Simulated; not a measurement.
This script makes vertical energies of changing the electron count of CH₄BrFOSi, SMILES CO[SiH](F)Br with the program through its Python package.

Script `ip_ch4brfosi.py`:
```python
"""Vertical ionisation energy and electron affinity of CH4BrFOSi."""

import dft as az


def energy_of(molecule, charge=0, unpaired=0):
    calc = molecule.calculation().basis(gaussian="def2-SVPD").functional("CAM-B3LYP")
    if charge:
        calc = calc.charge(charge)
    if unpaired:
        calc = calc.spin("collinear", total=unpaired)
    report = calc.run().report
    if report["published_state_doubts"]:
        print("  doubts:", report["published_state_doubts"])
    return report["free_energy_ev"]


def main() -> None:
    molecule = (
        az.Crystal.molecule()
        .atom("C", [-0.7095, -0.1383, 1.1391])
        .atom("O", [0.1921, 0.7209, 0.4682])
        .atom("Si", [0.8242, 0.1738, -0.9664])
        .atom("F", [1.1177, -1.4042, -0.8414])
        .atom("Br", [-0.5282, 0.6165, -2.6295])
        .atom("H", [-1.6386, -0.2545, 0.4977])
        .atom("H", [-0.2907, -1.0449, 1.4439])
        .atom("H", [-1.052, 0.4493, 2.0214])
        .atom("H", [2.1735, 0.8353, -1.1501])
    )

    # total-energy differences at one geometry
    parent = energy_of(molecule, 0, 0)
    cation = energy_of(molecule, 1, 1)
    print(f"E(N)   = {parent:.5f} eV")
    print(f"E(N-1) = {cation:.5f} eV  (1 unpaired)")
    print(f"vertical ionisation energy {cation - parent:.3f} eV")
    anion = energy_of(molecule, -1, 1)
    print(f"E(N+1) = {anion:.5f} eV  (1 unpaired)")
    print(f"vertical electron affinity {parent - anion:.3f} eV" + ("" if anion < parent else " (unbound in this basis)"))
    print(f"fundamental gap IP - EA = {cation + anion - 2 * parent:.3f} eV")


if __name__ == "__main__":
    main()
```

What does it cost to change the electron count at this fixed geometry?

At this unrelaxed geometry removing an electron costs 11.03 eV and an added one is unbound in this basis (by 1.29 eV).

What the script printed:

Output of `python ip_ch4brfosi.py`:
```text
E(N)   = -83780.47266 eV
E(N-1) = -83769.44597 eV  (1 unpaired)
vertical ionisation energy 11.027 eV
E(N+1) = -83779.17921 eV  (1 unpaired)
vertical electron affinity -1.293 eV (unbound in this basis)
fundamental gap IP - EA = 12.320 eV
```

What to keep in mind:
- Total energies depend on the basis set; only differences at equal settings carry meaning.
- The geometry is a force-field or estimated start, not a minimum of this method, and the basis set is short of its limit. All parts are taken at fixed geometry, without zero-point energy. At an unrelaxed start these energies can be a whole eV from those at the minimum, and a small affinity can change sign.
- A negative electron affinity means that the anion is unbound here; its size hangs on the basis and tends to about zero as the basis grows, and so does its part in any gap built on it.
- Finished in 93 s on 1 thread of Intel(R) Xeon(R) Processor @ 2.30GHz (shared host), peak memory 1.3 GiB.
